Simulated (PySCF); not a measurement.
# NaSnCl₃, a complex of two parts: interaction energy and NMR shifts, part 2 of 4

PySCF 2.14.0. Atoms count from 0, parts from 1. Earlier steps stand in the parts before.

## 6. Shielding tensors: PBE0/def2-SVP+pcSseg-1, 2.66 Å

Job settings and geometry (Å):

```
{"job": {"kind": "nmr", "xc": "PBE0", "basis": {"default": "pcSseg-1", "Sn": "def2-SVP"}, "pop": false}, "charge": 0, "multiplicity": 1, "parts": [{"atoms": "0-2", "charge": 0, "multiplicity": 1}, {"atoms": "3-4", "charge": 0, "multiplicity": 1}]}
Cl     0.982931     0.365322     0.685467
Sn    -0.732340     0.811264    -1.130120
Cl    -1.628796     2.706205     0.300936
Na     1.095899     3.110517     0.415602
Cl     0.987942     2.548579    -2.187210
```

Level: GIAO PBE0/pcSseg-1 Sn:def2-SVP NMR shielding, scalar relativity only through core potentials, gas phase.

What it wrote:

```text
coarse grid: 33088 points
cycle   1  E = -1754.7257101412  dE = -2.061e+01  |g| = 2.818e+00  |ddm| = 7.503e+00
cycle   2  E = -1725.6270068474  dE =  2.910e+01  |g| = 7.366e+00  |ddm| = 1.953e+01
cycle   3  E = -1756.6879155847  dE = -3.106e+01  |g| = 7.553e-01  |ddm| = 1.881e+01
cycle   4  E = -1756.7309522611  dE = -4.304e-02  |g| = 5.950e-01  |ddm| = 1.438e+00
cycle   5  E = -1756.8302160401  dE = -9.926e-02  |g| = 8.559e-02  |ddm| = 6.288e-01
cycle   6  E = -1756.8320382549  dE = -1.822e-03  |g| = 4.026e-02  |ddm| = 1.573e-01
cycle   7  E = -1756.8324422208  dE = -4.040e-04  |g| = 9.714e-03  |ddm| = 5.597e-02
cycle   8  E = -1756.8324669790  dE = -2.476e-05  |g| = 2.103e-03  |ddm| = 1.234e-02
cycle   9  E = -1756.8324682227  dE = -1.244e-06  |g| = 3.323e-04  |ddm| = 2.921e-03
final grid: 60600 points
cycle  10  E = -1756.8325805964  dE = -3.092e-08  |g| = 4.398e-04  |ddm| = 1.215e-03
cycle  11  E = -1756.8325805709  dE =  2.550e-08  |g| = 5.370e-04  |ddm| = 1.158e-03
cycle  12  E = -1756.8325806502  dE = -7.934e-08  |g| = 2.773e-05  |ddm| = 6.549e-04
cycle  13  E = -1756.8325806504  dE = -2.156e-10  |g| = 3.079e-06  |ddm| = 3.654e-05
converged SCF energy = -1756.8325806504

GIAO shielding tensors (ppm)
atom      isotropic    diamagn.    paramagn.     s11        s22        s33       span
  0 Cl     756.093    1147.914    -391.820    594.423    661.709   1012.148    417.725
  1 Sn         nan         nan         nan        nan        nan        nan        nan
  2 Cl     755.602    1147.984    -392.382    593.001    660.650   1013.154    420.153
  3 Na     575.783     627.118     -51.335    570.270    574.861    582.218     11.948
  4 Cl     768.128    1148.064    -379.936    603.333    651.887   1049.162    445.830
```

Run time: 23 s. Hardware: 1 thread of Intel Xeon at 2.50GHz, shared host; peak memory 0.64 GiB.

In short: σ Cl0 756, Cl4 768, Na3 576 ppm (means over like atoms).

## 7. Interaction energy: 2.79 Å

Job settings and geometry (Å):

```
{"job": {"kind": "inter", "xc": "PBE0", "basis": "def2-SVPD", "disp": "d3bj"}, "charge": 0, "multiplicity": 1, "parts": [{"atoms": "0-2", "charge": 0, "multiplicity": 1}, {"atoms": "3-4", "charge": 0, "multiplicity": 1}]}
Cl     0.982931     0.365322     0.685467
Sn    -0.732340     0.811264    -1.130120
Cl    -1.628796     2.706205     0.300936
Na     1.177817     3.193247     0.365265
Cl     1.069860     2.631309    -2.237547
```

Method: PBE0-D3(BJ)/def2-SVPD interaction energy, counterpoise and uncorrected, gas phase.

What it wrote:

```text
part 1, own basis, geometry of the cluster: E = -1134.2305786991 (as before)

part 2, own basis, geometry of the cluster: E = -622.1087848360 (as before)

part 1, own basis, relaxed alone: E = -1134.2400546609 (as before)

part 2, own basis, relaxed alone: E = -622.1157572290 (as before)

cluster
final grid: 60600 points
cycle   1  E = -1756.4125676987  dE = -5.658e-02  |g| = 2.047e-01  |ddm| = 1.224e+00
cycle   2  E = -1756.4099398205  dE =  2.628e-03  |g| = 2.338e-01  |ddm| = 5.880e-01
cycle   3  E = -1756.4277847039  dE = -1.784e-02  |g| = 1.747e-02  |ddm| = 3.166e-01
cycle   4  E = -1756.4278677984  dE = -8.309e-05  |g| = 5.729e-03  |ddm| = 2.491e-02
cycle   5  E = -1756.4278793270  dE = -1.153e-05  |g| = 1.859e-03  |ddm| = 1.259e-02
cycle   6  E = -1756.4278804920  dE = -1.165e-06  |g| = 5.091e-04  |ddm| = 3.044e-03
cycle   7  E = -1756.4278805846  dE = -9.255e-08  |g| = 1.201e-04  |ddm| = 8.775e-04
cycle   8  E = -1756.4278805896  dE = -5.085e-09  |g| = 3.506e-05  |ddm| = 2.144e-04
cycle   9  E = -1756.4278805901  dE = -4.102e-10  |g| = 5.272e-06  |ddm| = 4.986e-05
converged SCF energy = -1756.4278805901

part 1 in the basis of the cluster
final grid: 60600 points
cycle   1  E = -1134.2317247848  dE = -1.157e-03  |g| = 1.997e-03  |ddm| = 4.032e-01
cycle   2  E = -1134.2317265411  dE = -1.756e-06  |g| = 6.946e-04  |ddm| = 1.969e-02
cycle   3  E = -1134.2317265784  dE = -3.723e-08  |g| = 5.694e-04  |ddm| = 1.980e-03
cycle   4  E = -1134.2317266859  dE = -1.075e-07  |g| = 1.409e-04  |ddm| = 8.614e-04
cycle   5  E = -1134.2317266919  dE = -6.020e-09  |g| = 2.081e-05  |ddm| = 2.459e-04
cycle   6  E = -1134.2317266920  dE = -1.373e-10  |g| = 3.391e-06  |ddm| = 3.331e-05
converged SCF energy = -1134.2317266920

part 2 in the basis of the cluster
final grid: 60600 points
cycle   1  E = -622.1103729040  dE = -1.582e-03  |g| = 2.678e-03  |ddm| = 3.306e-01
cycle   2  E = -622.1103762214  dE = -3.317e-06  |g| = 7.671e-04  |ddm| = 2.226e-02
cycle   3  E = -622.1103762927  dE = -7.137e-08  |g| = 5.749e-04  |ddm| = 2.568e-03
cycle   4  E = -622.1103763921  dE = -9.936e-08  |g| = 5.012e-05  |ddm| = 8.068e-04
cycle   5  E = -622.1103763930  dE = -8.789e-10  |g| = 9.492e-06  |ddm| = 1.547e-04
converged SCF energy = -622.1103763930

Interaction energy (kcal/mol)
  counterpoise      -56.465
  uncorrected       -58.187
  dispersion part    -2.639
  deformation        10.306
  binding           -46.159

Decomposition of the uncorrected value (kcal/mol)
  electrostatic     -66.004
  Pauli              55.568
  orbital           -45.112
  dispersion         -2.639

Charge of each part in the cluster: -0.182 0.182
```

Wall time 25 s (1 thread of Intel Xeon at 2.50GHz, shared host); peak memory 0.56 GiB.

Counterpoise interaction energy: -56.47 kcal/mol.

## 8. NMR shieldings: PBE0/def2-SVP+pcSseg-1, 2.79 Å

Job settings and geometry (Å):

```
{"job": {"kind": "nmr", "xc": "PBE0", "basis": {"default": "pcSseg-1", "Sn": "def2-SVP"}, "pop": false}, "charge": 0, "multiplicity": 1, "parts": [{"atoms": "0-2", "charge": 0, "multiplicity": 1}, {"atoms": "3-4", "charge": 0, "multiplicity": 1}]}
Cl     0.982931     0.365322     0.685467
Sn    -0.732340     0.811264    -1.130120
Cl    -1.628796     2.706205     0.300936
Na     1.177817     3.193247     0.365265
Cl     1.069860     2.631309    -2.237547
```

Level: GIAO PBE0/pcSseg-1 Sn:def2-SVP NMR shielding, scalar relativity only through core potentials, gas phase.

What it wrote:

```text
coarse grid: 33088 points
cycle   1  E = -1754.6235447158  dE = -2.055e+01  |g| = 2.843e+00  |ddm| = 7.495e+00
cycle   2  E = -1724.3451491015  dE =  3.028e+01  |g| = 8.011e+00  |ddm| = 1.976e+01
cycle   3  E = -1756.7098983555  dE = -3.236e+01  |g| = 6.882e-01  |ddm| = 1.896e+01
cycle   4  E = -1756.7072443527  dE =  2.654e-03  |g| = 6.553e-01  |ddm| = 1.479e+00
cycle   5  E = -1756.8262538597  dE = -1.190e-01  |g| = 7.645e-02  |ddm| = 7.038e-01
cycle   6  E = -1756.8274898821  dE = -1.236e-03  |g| = 4.291e-02  |ddm| = 1.248e-01
cycle   7  E = -1756.8279918157  dE = -5.019e-04  |g| = 8.430e-03  |ddm| = 5.851e-02
cycle   8  E = -1756.8280076111  dE = -1.580e-05  |g| = 1.891e-03  |ddm| = 1.021e-02
cycle   9  E = -1756.8280087188  dE = -1.108e-06  |g| = 1.928e-04  |ddm| = 2.603e-03
final grid: 60600 points
cycle  10  E = -1756.8281210426  dE = -5.402e-08  |g| = 2.286e-04  |ddm| = 9.108e-04
cycle  11  E = -1756.8281210403  dE =  2.296e-09  |g| = 2.475e-04  |ddm| = 5.195e-04
cycle  12  E = -1756.8281210560  dE = -1.574e-08  |g| = 2.420e-05  |ddm| = 2.881e-04
cycle  13  E = -1756.8281210562  dE = -1.523e-10  |g| = 3.105e-06  |ddm| = 3.416e-05
converged SCF energy = -1756.8281210562

GIAO shielding tensors (ppm)
atom      isotropic    diamagn.    paramagn.     s11        s22        s33       span
  0 Cl     738.582    1148.022    -409.440    564.014    648.995   1002.738    438.725
  1 Sn         nan         nan         nan        nan        nan        nan        nan
  2 Cl     737.997    1147.931    -409.934    562.529    647.675   1003.787    441.258
  3 Na     579.994     626.939     -46.945    571.054    577.228    591.699     20.645
  4 Cl     769.088    1148.016    -378.928    598.784    634.973   1073.507    474.723
```

Run time: 22 s. Hardware: 1 thread of Intel Xeon at 2.50GHz, shared host; peak memory 0.63 GiB.

In short: σ Cl0 738, Cl4 769, Na3 580 ppm (means over like atoms).

## 9. Interaction energy: 2.41 Å

Job settings and geometry (Å):

```
{"job": {"kind": "inter", "xc": "PBE0", "basis": "def2-SVPD", "disp": "d3bj"}, "charge": 0, "multiplicity": 1, "parts": [{"atoms": "0-2", "charge": 0, "multiplicity": 1}, {"atoms": "3-4", "charge": 0, "multiplicity": 1}]}
Cl     0.982931     0.365322     0.685467
Sn    -0.732340     0.811264    -1.130120
Cl    -1.628796     2.706205     0.300936
Na     0.932063     2.945059     0.516278
Cl     0.824106     2.383121    -2.086534
```

Level: PBE0-D3(BJ)/def2-SVPD interaction energy, counterpoise and uncorrected, gas phase.

What it wrote:

```text
part 1, own basis, geometry of the cluster: E = -1134.2305786991 (as before)

part 2, own basis, geometry of the cluster: E = -622.1087848360 (as before)

part 1, own basis, relaxed alone: E = -1134.2400546609 (as before)

part 2, own basis, relaxed alone: E = -622.1157572290 (as before)

cluster
final grid: 60600 points
cycle   1  E = -1756.4027202509  dE = -1.003e-01  |g| = 2.865e-01  |ddm| = 1.744e+00
cycle   2  E = -1756.4000938475  dE =  2.626e-03  |g| = 3.156e-01  |ddm| = 8.295e-01
cycle   3  E = -1756.4316090315  dE = -3.152e-02  |g| = 2.258e-02  |ddm| = 4.406e-01
cycle   4  E = -1756.4317394929  dE = -1.305e-04  |g| = 7.746e-03  |ddm| = 3.472e-02
cycle   5  E = -1756.4317598949  dE = -2.040e-05  |g| = 1.788e-03  |ddm| = 1.703e-02
cycle   6  E = -1756.4317609958  dE = -1.101e-06  |g| = 5.242e-04  |ddm| = 3.258e-03
cycle   7  E = -1756.4317610821  dE = -8.633e-08  |g| = 1.257e-04  |ddm| = 9.214e-04
cycle   8  E = -1756.4317610873  dE = -5.145e-09  |g| = 3.704e-05  |ddm| = 2.130e-04
cycle   9  E = -1756.4317610877  dE = -4.366e-10  |g| = 6.844e-06  |ddm| = 5.268e-05
converged SCF energy = -1756.4317610877

part 1 in the basis of the cluster
final grid: 60600 points
cycle   1  E = -1134.2319952615  dE = -1.422e-03  |g| = 2.419e-03  |ddm| = 5.085e-01
cycle   2  E = -1134.2319975022  dE = -2.241e-06  |g| = 8.612e-04  |ddm| = 2.438e-02
cycle   3  E = -1134.2319975934  dE = -9.121e-08  |g| = 6.168e-04  |ddm| = 2.358e-03
cycle   4  E = -1134.2319977160  dE = -1.226e-07  |g| = 1.854e-04  |ddm| = 9.741e-04
cycle   5  E = -1134.2319977267  dE = -1.068e-08  |g| = 2.702e-05  |ddm| = 3.233e-04
cycle   6  E = -1134.2319977269  dE = -2.337e-10  |g| = 4.200e-06  |ddm| = 4.256e-05
converged SCF energy = -1134.2319977269

part 2 in the basis of the cluster
final grid: 60600 points
cycle   1  E = -622.1109502356  dE = -2.159e-03  |g| = 3.815e-03  |ddm| = 4.120e-01
cycle   2  E = -622.1109558830  dE = -5.647e-06  |g| = 8.314e-04  |ddm| = 2.777e-02
cycle   3  E = -622.1109559842  dE = -1.012e-07  |g| = 5.741e-04  |ddm| = 2.959e-03
cycle   4  E = -622.1109560806  dE = -9.643e-08  |g| = 1.036e-04  |ddm| = 8.955e-04
cycle   5  E = -622.1109560839  dE = -3.307e-09  |g| = 2.590e-05  |ddm| = 2.434e-04
cycle   6  E = -622.1109560841  dE = -2.141e-10  |g| = 1.321e-06  |ddm| = 2.712e-05
converged SCF energy = -622.1109560841

Interaction energy (kcal/mol)
  counterpoise      -58.394
  uncorrected       -60.646
  dispersion part    -2.666
  deformation        10.306
  binding           -48.087

Decomposition of the uncorrected value (kcal/mol)
  electrostatic    -130.961
  Pauli             154.173
  orbital           -81.191
  dispersion         -2.666

Charge of each part in the cluster: -0.246 0.246
```

Run time: 23 s. Hardware: 1 thread of Intel Xeon at 2.50GHz, shared host; peak memory 0.55 GiB.

Counterpoise interaction energy: -58.39 kcal/mol.

## 10. Shielding tensors: PBE0/def2-SVP+pcSseg-1, 2.41 Å

Job settings and geometry (Å):

```
{"job": {"kind": "nmr", "xc": "PBE0", "basis": {"default": "pcSseg-1", "Sn": "def2-SVP"}, "pop": false}, "charge": 0, "multiplicity": 1, "parts": [{"atoms": "0-2", "charge": 0, "multiplicity": 1}, {"atoms": "3-4", "charge": 0, "multiplicity": 1}]}
Cl     0.982931     0.365322     0.685467
Sn    -0.732340     0.811264    -1.130120
Cl    -1.628796     2.706205     0.300936
Na     0.932063     2.945059     0.516278
Cl     0.824106     2.383121    -2.086534
```

Method: GIAO PBE0/pcSseg-1 Sn:def2-SVP NMR shielding, scalar relativity only through core potentials, gas phase.

What it wrote:

```text
coarse grid: 33088 points
cycle   1  E = -1754.8838320842  dE = -2.066e+01  |g| = 2.771e+00  |ddm| = 7.532e+00
cycle   2  E = -1752.4027185342  dE =  2.481e+00  |g| = 4.215e+00  |ddm| = 7.286e+00
cycle   3  E = -1756.8078782656  dE = -4.405e+00  |g| = 2.646e-01  |ddm| = 4.022e+00
cycle   4  E = -1756.8212707447  dE = -1.339e-02  |g| = 1.937e-01  |ddm| = 5.928e-01
cycle   5  E = -1756.8301963098  dE = -8.926e-03  |g| = 1.342e-02  |ddm| = 2.130e-01
cycle   6  E = -1756.8302235535  dE = -2.724e-05  |g| = 5.248e-03  |ddm| = 2.516e-02
cycle   7  E = -1756.8302297252  dE = -6.172e-06  |g| = 2.163e-03  |ddm| = 8.453e-03
final grid: 60600 points
cycle   8  E = -1756.8303149387  dE =  3.642e-07  |g| = 2.509e-03  |ddm| = 5.407e-03
cycle   9  E = -1756.8303142758  dE =  6.629e-07  |g| = 2.969e-03  |ddm| = 6.343e-03
cycle  10  E = -1756.8303165683  dE = -2.292e-06  |g| = 9.415e-05  |ddm| = 3.473e-03
cycle  11  E = -1756.8303165705  dE = -2.215e-09  |g| = 5.838e-06  |ddm| = 1.178e-04
cycle  12  E = -1756.8303165705  dE = -1.592e-11  |g| = 2.702e-06  |ddm| = 8.923e-06
converged SCF energy = -1756.8303165705

GIAO shielding tensors (ppm)
atom      isotropic    diamagn.    paramagn.     s11        s22        s33       span
  0 Cl     779.456    1147.710    -368.254    626.312    684.620   1027.437    401.124
  1 Sn         nan         nan         nan        nan        nan        nan        nan
  2 Cl     779.132    1148.170    -369.037    625.087    684.033   1028.276    403.189
  3 Na     564.211     627.654     -63.443    556.725    566.499    569.408     12.683
  4 Cl     771.663    1148.154    -376.492    627.576    699.950    987.462    359.887
```

Wall time 22 s (1 thread of Intel Xeon at 2.50GHz, shared host); peak memory 0.64 GiB.

In short: σ Cl4 772, Cl0 779, Na3 564 ppm (means over like atoms).

## 11. Interaction energy: 3.17 Å

Job settings and geometry (Å):

```
{"job": {"kind": "inter", "xc": "PBE0", "basis": "def2-SVPD", "disp": "d3bj"}, "charge": 0, "multiplicity": 1, "parts": [{"atoms": "0-2", "charge": 0, "multiplicity": 1}, {"atoms": "3-4", "charge": 0, "multiplicity": 1}]}
Cl     0.982931     0.365322     0.685467
Sn    -0.732340     0.811264    -1.130120
Cl    -1.628796     2.706205     0.300936
Na     1.423572     3.441434     0.214252
Cl     1.315615     2.879496    -2.388560
```

Level: PBE0-D3(BJ)/def2-SVPD interaction energy, counterpoise and uncorrected, gas phase.

What it wrote:

```text
part 1, own basis, geometry of the cluster: E = -1134.2305786991 (as before)

part 2, own basis, geometry of the cluster: E = -622.1087848360 (as before)

part 1, own basis, relaxed alone: E = -1134.2400546609 (as before)

part 2, own basis, relaxed alone: E = -622.1157572290 (as before)

cluster
final grid: 60600 points
cycle   1  E = -1756.3995556901  dE = -3.284e-02  |g| = 1.406e-01  |ddm| = 8.966e-01
cycle   2  E = -1756.3980871143  dE =  1.469e-03  |g| = 1.627e-01  |ddm| = 4.066e-01
cycle   3  E = -1756.4068927208  dE = -8.806e-03  |g| = 1.504e-02  |ddm| = 2.203e-01
cycle   4  E = -1756.4069587389  dE = -6.602e-05  |g| = 4.522e-03  |ddm| = 2.170e-02
cycle   5  E = -1756.4069659007  dE = -7.162e-06  |g| = 1.998e-03  |ddm| = 1.038e-02
cycle   6  E = -1756.4069672575  dE = -1.357e-06  |g| = 4.626e-04  |ddm| = 3.278e-03
cycle   7  E = -1756.4069673381  dE = -8.060e-08  |g| = 8.411e-05  |ddm| = 7.725e-04
cycle   8  E = -1756.4069673407  dE = -2.636e-09  |g| = 2.630e-05  |ddm| = 1.615e-04
cycle   9  E = -1756.4069673409  dE = -2.228e-10  |g| = 3.945e-06  |ddm| = 3.599e-05
converged SCF energy = -1756.4069673409

part 1 in the basis of the cluster
final grid: 60600 points
cycle   1  E = -1134.2314606866  dE = -8.882e-04  |g| = 1.596e-03  |ddm| = 3.053e-01
cycle   2  E = -1134.2314618768  dE = -1.190e-06  |g| = 8.462e-04  |ddm| = 1.461e-02
cycle   3  E = -1134.2314619690  dE = -9.220e-08  |g| = 6.553e-04  |ddm| = 2.076e-03
cycle   4  E = -1134.2314621177  dE = -1.487e-07  |g| = 8.126e-05  |ddm| = 9.530e-04
cycle   5  E = -1134.2314621196  dE = -1.881e-09  |g| = 1.383e-05  |ddm| = 1.366e-04
cycle   6  E = -1134.2314621196  dE = -6.139e-11  |g| = 2.384e-06  |ddm| = 2.238e-05
converged SCF energy = -1134.2314621196

part 2 in the basis of the cluster
final grid: 60600 points
cycle   1  E = -622.1099856079  dE = -1.194e-03  |g| = 2.047e-03  |ddm| = 2.727e-01
cycle   2  E = -622.1099879050  dE = -2.297e-06  |g| = 8.063e-04  |ddm| = 1.892e-02
cycle   3  E = -622.1099880124  dE = -1.074e-07  |g| = 5.280e-04  |ddm| = 2.369e-03
cycle   4  E = -622.1099880971  dE = -8.466e-08  |g| = 3.746e-05  |ddm| = 7.401e-04
cycle   5  E = -622.1099880976  dE = -4.615e-10  |g| = 1.260e-05  |ddm| = 1.033e-04
converged SCF energy = -622.1099880976

Interaction energy (kcal/mol)
  counterpoise      -43.669
  uncorrected       -44.978
  dispersion part    -2.556
  deformation        10.306
  binding           -33.362

Decomposition of the uncorrected value (kcal/mol)
  electrostatic     -37.885
  Pauli              20.723
  orbital           -25.260
  dispersion         -2.556

Charge of each part in the cluster: -0.129 0.129
```

Wall time 23 s (1 thread of Intel Xeon at 2.50GHz, shared host); peak memory 0.55 GiB.

Counterpoise interaction energy: -43.67 kcal/mol.

## 12. Shielding tensors: PBE0/def2-SVP+pcSseg-1, 3.17 Å

Job settings and geometry (Å):

```
{"job": {"kind": "nmr", "xc": "PBE0", "basis": {"default": "pcSseg-1", "Sn": "def2-SVP"}, "pop": false}, "charge": 0, "multiplicity": 1, "parts": [{"atoms": "0-2", "charge": 0, "multiplicity": 1}, {"atoms": "3-4", "charge": 0, "multiplicity": 1}]}
Cl     0.982931     0.365322     0.685467
Sn    -0.732340     0.811264    -1.130120
Cl    -1.628796     2.706205     0.300936
Na     1.423572     3.441434     0.214252
Cl     1.315615     2.879496    -2.388560
```

Method: GIAO PBE0/pcSseg-1 Sn:def2-SVP NMR shielding, scalar relativity only through core potentials, gas phase.

What it wrote:

```text
coarse grid: 33088 points
cycle   1  E = -1754.0628896909  dE = -2.009e+01  |g| = 2.977e+00  |ddm| = 7.503e+00
cycle   2  E = -1704.4426378210  dE =  4.962e+01  |g| = 1.002e+01  |ddm| = 2.195e+01
cycle   3  E = -1756.5100340521  dE = -5.207e+01  |g| = 9.933e-01  |ddm| = 2.118e+01
cycle   4  E = -1756.6045952941  dE = -9.456e-02  |g| = 8.483e-01  |ddm| = 2.092e+00
cycle   5  E = -1756.8035502701  dE = -1.990e-01  |g| = 1.161e-01  |ddm| = 9.967e-01
cycle   6  E = -1756.8066687586  dE = -3.118e-03  |g| = 6.675e-02  |ddm| = 2.096e-01
cycle   7  E = -1756.8078395486  dE = -1.171e-03  |g| = 9.100e-03  |ddm| = 7.718e-02
cycle   8  E = -1756.8078558402  dE = -1.629e-05  |g| = 2.268e-03  |ddm| = 1.060e-02
cycle   9  E = -1756.8078574302  dE = -1.590e-06  |g| = 4.881e-04  |ddm| = 3.791e-03
final grid: 60600 points
cycle  10  E = -1756.8079458908  dE = -4.702e-08  |g| = 6.491e-04  |ddm| = 1.684e-03
cycle  11  E = -1756.8079458273  dE =  6.355e-08  |g| = 8.233e-04  |ddm| = 1.746e-03
cycle  12  E = -1756.8079460149  dE = -1.876e-07  |g| = 4.473e-05  |ddm| = 9.566e-04
cycle  13  E = -1756.8079460154  dE = -5.107e-10  |g| = 5.742e-06  |ddm| = 5.360e-05
converged SCF energy = -1756.8079460154

GIAO shielding tensors (ppm)
atom      isotropic    diamagn.    paramagn.     s11        s22        s33       span
  0 Cl     673.170    1148.311    -475.141    422.160    626.048    971.302    549.142
  1 Sn         nan         nan         nan        nan        nan        nan        nan
  2 Cl     672.403    1147.850    -475.447    420.500    624.265    972.443    551.944
  3 Na     587.858     626.621     -38.763    573.081    579.401    611.093     38.012
  4 Cl     791.783    1147.870    -356.087    623.820    628.756   1122.774    498.954
```

Wall time 20 s (1 thread of Intel Xeon at 2.50GHz, shared host); peak memory 0.69 GiB.

In short: σ Cl0 673, Cl4 792, Na3 588 ppm (means over like atoms).

(Continued in part 3 of 4.)
